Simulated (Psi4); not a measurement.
# AlGeNH4O (SMILES [NH2][GeH]1[O][AlH]1): revPBE/6-31G(d) (spherical functions)

Aim: the vertical ionisation energy of AlGeNH4O at revPBE/6-31G* (spherical functions), from 2 runs. 

The calculation is run with Psi4 1.11.

### 1 The molecule

The species is AlGeNH4O (8 atoms), meant as a singlet with charge 0. As SMILES, `[NH2][GeH]1[O][AlH]1`. The coordinates come from a PBE0-D4/def2-TZVP relaxation. This is one conformer, not always the lowest.

Bond lengths: N1–Ge2 1.822 Å, Ge2–O3 1.896 Å, Ge2–Al4 2.331 Å, O3–Al4 1.699 Å, N1–H5 1.009 Å, N1–H6 1.008 Å, Ge2–H7 1.543 Å, Al4–H8 1.577 Å. Some angles: N1–Ge2–O3 114.7°, N1–Ge2–Al4 126.9°, O3–Ge2–Al4 46.0°, Ge2–O3–Al4 80.7°, Ge2–Al4–O3 53.4°, N1–Ge2–H7 103.9°, O3–Ge2–H7 108.8°, Al4–Ge2–H7 128.4°, Ge2–N1–H5 116.8°, Ge2–N1–H6 117.5°.

### 2 Energy and forces at revPBE/6-31G(d) (spherical functions)

job.py

```python
import psi4

psi4.set_memory(1600000000)
psi4.set_num_threads(1)
psi4.core.set_output_file('algeh4no.out', False)

mol = psi4.geometry("""
0 1
N
Ge 1 1.821938
O 2 1.895724 1 114.68919
Al 3 1.698618 2 80.66373 1 -118.38144
H 1 1.009323 2 116.77169 3 -82.86284
H 1 1.008043 5 110.6364 2 -138.03046
H 2 1.542713 1 103.92794 6 170.9387
H 4 1.577325 3 138.13807 2 178.90689
units angstrom
symmetry c1
""")

psi4.set_options({
    'basis': '6-31G*',
    'puream': True,
    'e_convergence': 1e-09,
    'd_convergence': 1e-08,
    'scf_type': 'pk',
    'dft_radial_points': 99,
    'dft_spherical_points': 590,
})

e, wfn = psi4.gradient('revpbe', molecule=mol, return_wfn=True)
psi4.oeprop(wfn, 'MULLIKEN_CHARGES', 'DIPOLE', 'LOWDIN_CHARGES', title='REVPBE')
print('gradient / Eh bohr^-1')
print(e.np.round(6))
print(f'energy = {wfn.energy():.10f} Eh')
```

Launch:

```console
$ python job.py
```

algeh4no.out:

```text
[...]
  Running in c1 symmetry.
[...]
  Nuclear repulsion =  340.293310816257929
[...]
  Multiplicity = 1
[...]
  Nalpha       = 32
  Nbeta        = 32
[...]
    Number of basis functions: 86
[...]
   @RKS iter   1: -2449.38459674580918   -1.48007e+00   3.42503e-02 ADIIS/DIIS
[...]
   @RKS iter  15: -2451.27464923383786    9.09495e-13   3.18532e-09 DIIS
[...]
  @RKS Final Energy: -2451.27464923383786
   => Energetics <=
    Nuclear Repulsion Energy =            340.2933108162579288
    One-Electron Energy =               -4090.6355629544650583
    Two-Electron Energy =                1413.5368304277617426
    DFT Exchange-Correlation Energy =    -114.4692275233922345
    Empirical Dispersion Energy =           0.0000000000000000
    VV10 Nonlocal Energy =                  0.0000000000000000
    Total Energy =                      -2451.2746492338378630
[...]
  -Total Gradient:
     Atom            X                  Y                   Z
    ------   -----------------  -----------------  -----------------
       1        0.001695315309    -0.009290089189     0.005207295920
       2        0.003999651077    -0.014374087940    -0.001790828818
       3       -0.020980717872     0.024584231977     0.000126698791
       4        0.019538535284    -0.008557435669    -0.007494816904
       5       -0.010390704473     0.001700860821     0.004485656261
       6        0.008238220365     0.006449032341     0.004350361445
       7       -0.006593822053    -0.003179583715    -0.001155255340
       8        0.004448116853     0.002658463522    -0.003723809930
[...]
 Multipole Moments:
 ------------------------------------------------------------------------------------
     Multipole            Electronic (a.u.)      Nuclear  (a.u.)        Total (a.u.)
 ------------------------------------------------------------------------------------
 L = 1.  Multiply by 2.5417464519 to convert [e a0] to [Debye]
 Dipole X            :          1.2894220           -1.7013434           -0.4119214
 Dipole Y            :          3.3841753           -3.3526845            0.0314908
 Dipole Z            :          1.7471840           -1.9337371           -0.1865531
 Magnitude           :                                                    0.4532913
[...]
  Mulliken Charges: (a.u.)
   Center  Symbol    Alpha    Beta     Spin     Total
       1     N     3.87549  3.87549  0.00000 -0.75098
       2    GE    15.87064 15.87064  0.00000  0.25871
       3     O     4.27007  4.27007  0.00000 -0.54013
       4    AL     6.30879  6.30879  0.00000  0.38241
       5     H     0.33380  0.33380  0.00000  0.33239
       6     H     0.33678  0.33678  0.00000  0.32645
       7     H     0.48234  0.48234  0.00000  0.03532
       8     H     0.52209  0.52209  0.00000 -0.04418
   Total alpha = 32.00000, Total beta = 32.00000, Total charge = -0.00000
[...]
```

Standard output:

```text
gradient / Eh bohr^-1
[[ 0.001695 -0.00929   0.005207]
 [ 0.004    -0.014374 -0.001791]
 [-0.020981  0.024584  0.000127]
 [ 0.019539 -0.008557 -0.007495]
 [-0.010391  0.001701  0.004486]
 [ 0.008238  0.006449  0.00435 ]
 [-0.006594 -0.00318  -0.001155]
 [ 0.004448  0.002658 -0.003724]]
energy = -2451.2746492338 Eh
```

It took 41 s on 1 thread of Intel Xeon Platinum 8259CL at 2.50GHz (Skylake/Cascade Lake), shared host; peak memory 0.77 GiB.

### 3 The doublet cation, same level

input.json

```json
{
  "schema_name": "qcschema_input",
  "schema_version": 1,
  "molecule": {
    "schema_name": "qcschema_molecule",
    "schema_version": 2,
    "symbols": ["N", "Ge", "O", "Al", "H", "H", "H", "H"],
    "geometry": [-1.89104893, 2.51409164, 0.97207512, 0.45183352, 0.00018897, 1.18466931, 2.22515251, -0.65384524, -1.85854564, 0.81541682, -3.50903244, -1.45338836, -1.25213253, 4.30177255, 1.15632342, -3.17870831, 2.40221985, -0.42726708, 2.33929197, 0.9673508, 3.18494441, 0.66461668, -6.13046052, -2.86406891],
    "molecular_charge": 1,
    "molecular_multiplicity": 2,
    "fix_symmetry": "c1",
    "fix_com": true,
    "fix_orientation": true
  },
  "driver": "gradient",
  "model": {
    "method": "revpbe",
    "basis": "6-31G*"
  },
  "keywords": {
    "reference": "uks",
    "puream": true,
    "e_convergence": 1e-09,
    "d_convergence": 1e-08,
    "scf_type": "pk",
    "dft_radial_points": 99,
    "dft_spherical_points": 590,
    "maxiter": 100
  }
}
```

Launch:

```console
$ psi4 --qcschema input.json -n 1 --memory 1600MB
```

stdout:

```text
[...]
  Running in c1 symmetry.
[...]
  Nuclear repulsion =  340.293350484483142
[...]
  Multiplicity = 2
[...]
  Nalpha       = 32
  Nbeta        = 31
[...]
    Number of basis functions: 86
[...]
   @UKS iter   1: -2449.35195761436262   -1.44744e+00   3.33296e-02 DIIS/ADIIS
[...]
   @UKS iter  18: -2450.98267750159675   -4.54747e-12   5.45360e-09 DIIS
[...]
   @S^2 Observed:                7.528265554E-01
[...]
  @UKS Final Energy: -2450.98267750159675
   => Energetics <=
    Nuclear Repulsion Energy =            340.2933504844831418
    One-Electron Energy =               -4075.7670181878916082
    Two-Electron Energy =                1398.6594222528142382
    DFT Exchange-Correlation Energy =    -114.1684320510024548
    Empirical Dispersion Energy =           0.0000000000000000
    VV10 Nonlocal Energy =                  0.0000000000000000
    Total Energy =                      -2450.9826775015967542
[...]
 Multipole Moments:
 ------------------------------------------------------------------------------------
     Multipole            Electronic (a.u.)      Nuclear  (a.u.)        Total (a.u.)
 ------------------------------------------------------------------------------------
 L = 1.  Multiply by 2.5417464519 to convert [e a0] to [Debye]
 Dipole X            :        -28.3291506           28.1960367           -0.1331139
 Dipole Y            :         30.4228085          -31.7026124           -1.2798040
 Dipole Z            :        -12.0654246           12.0014618           -0.0639628
 Magnitude           :                                                    1.2882968
[...]
  -Total Gradient:
     Atom            X                  Y                   Z
    ------   -----------------  -----------------  -----------------
       1       -0.001903224169     0.015917046457     0.007650932745
       2       -0.006853688708    -0.049170205883    -0.026240344061
       3       -0.000444682822    -0.012783704696    -0.000952733894
       4        0.000246300525     0.052712201262     0.029722342202
       5       -0.002212367835    -0.013667709322    -0.012601170481
       6        0.011161930901    -0.000287921604     0.009904112262
       7       -0.002528526320     0.005342681736    -0.004356928078
       8        0.002508475671     0.001906263137    -0.003146031898
[...]
```

The result, in JSON:

```text
{
 "driver": "gradient",
 "model": {
  "method": "revpbe",
  "basis": "6-31G*"
 },
 "success": true,
 "return_result": [-0.0019032241691992677, 0.015917046456887615, 0.007650932745397271, -0.006853688708160433, -0.04917020588312779, -0.026240344061127213, -0.0004446828215087101, -0.012783704696433001, -0.0009527338944202018, 0.0002463005254078471, 0.05271220126204344, 0.029722342202102844, -0.0022123678346226694, -0.013667709322231492, -0.01260117048068116, 0.011161930900862371, -0.0002879216042735392, 0.009904112261567621, -0.0025285263202483726, 0.0053426817361824225, -0.004356928078357275, 0.0025084756705873175, 0.0019062631366652955, -0.0031460318977013513],
 "properties": {
  "calcinfo_nbasis": 86,
  "calcinfo_nmo": 86,
  "calcinfo_nalpha": 32,
  "calcinfo_nbeta": 31,
  "calcinfo_natom": 8,
  "nuclear_repulsion_energy": 340.29335048448314,
  "return_energy": -2450.9826775015968,
  "return_gradient": [-0.0019032241691992677, 0.015917046456887615, 0.007650932745397271, -0.006853688708160433, -0.04917020588312779, -0.026240344061127213, -0.0004446828215087101, -0.012783704696433001, -0.0009527338944202018, 0.0002463005254078471, 0.05271220126204344, 0.029722342202102844, -0.0022123678346226694, -0.013667709322231492, -0.01260117048068116, 0.011161930900862371, -0.0002879216042735392, 0.009904112261567621, -0.0025285263202483726, 0.0053426817361824225, -0.004356928078357275, 0.0025084756705873175, 0.0019062631366652955, -0.0031460318977013513],
  "scf_one_electron_energy": -4075.7670181878916,
  "scf_two_electron_energy": 1398.6594222528142,
  "scf_xc_energy": -114.16843205100245,
  "scf_dipole_moment": [-0.13311393233531987, -1.2798039768892195, -0.06396276479249607],
  "scf_total_energy": -2450.9826775015968,
  "scf_total_gradient": [-0.0019032241691992677, 0.015917046456887615, 0.007650932745397271, -0.006853688708160433, -0.04917020588312779, -0.026240344061127213, -0.0004446828215087101, -0.012783704696433001, -0.0009527338944202018, 0.0002463005254078471, 0.05271220126204344, 0.029722342202102844, -0.0022123678346226694, -0.013667709322231492, -0.01260117048068116, 0.011161930900862371, -0.0002879216042735392, 0.009904112261567621, -0.0025285263202483726, 0.0053426817361824225, -0.004356928078357275, 0.0025084756705873175, 0.0019062631366652955, -0.0031460318977013513],
  "scf_iterations": 18
 }
}
```

It took 59 s on 1 thread of Intel Xeon Platinum 8259CL at 2.50GHz (Skylake/Cascade Lake), shared host; peak memory 0.76 GiB.

### 4 Outcome

At revPBE/6-31G* (spherical functions):

| quantity | value |
| --- | --- |
| singlet AlGeNH4O: total energy | -2451.27465 Eh |
| singlet AlGeNH4O: dipole moment | 1.15 D |
| singlet AlGeNH4O: HOMO energy | -5.02 eV |
| singlet AlGeNH4O: LUMO energy | -1.85 eV |
| singlet AlGeNH4O: HOMO–LUMO gap | 3.17 eV |
| singlet AlGeNH4O: largest force on an atom | 1.662 eV/Å |
| doublet cation: total energy | -2450.98268 Eh |
| doublet cation: HOMO energy (highest over α and β) | -11.54 eV |
| doublet cation: LUMO energy (lowest over α and β) | -10.87 eV |
| doublet cation: ⟨S²⟩ | 0.753 |
| doublet cation: largest force on an atom | 3.112 eV/Å |
| vertical ionisation energy (to the doublet cation) | 7.945 eV |

What this shows: The vertical ionisation energy comes to 7.94 eV (183 kcal/mol). The largest force (singlet AlGeNH4O) is 1.66 eV/Å: the shape isn't a stationary point for this species at this level. The negative HOMO energy of the first species, 5.02 eV, lies 2.93 eV below that difference.
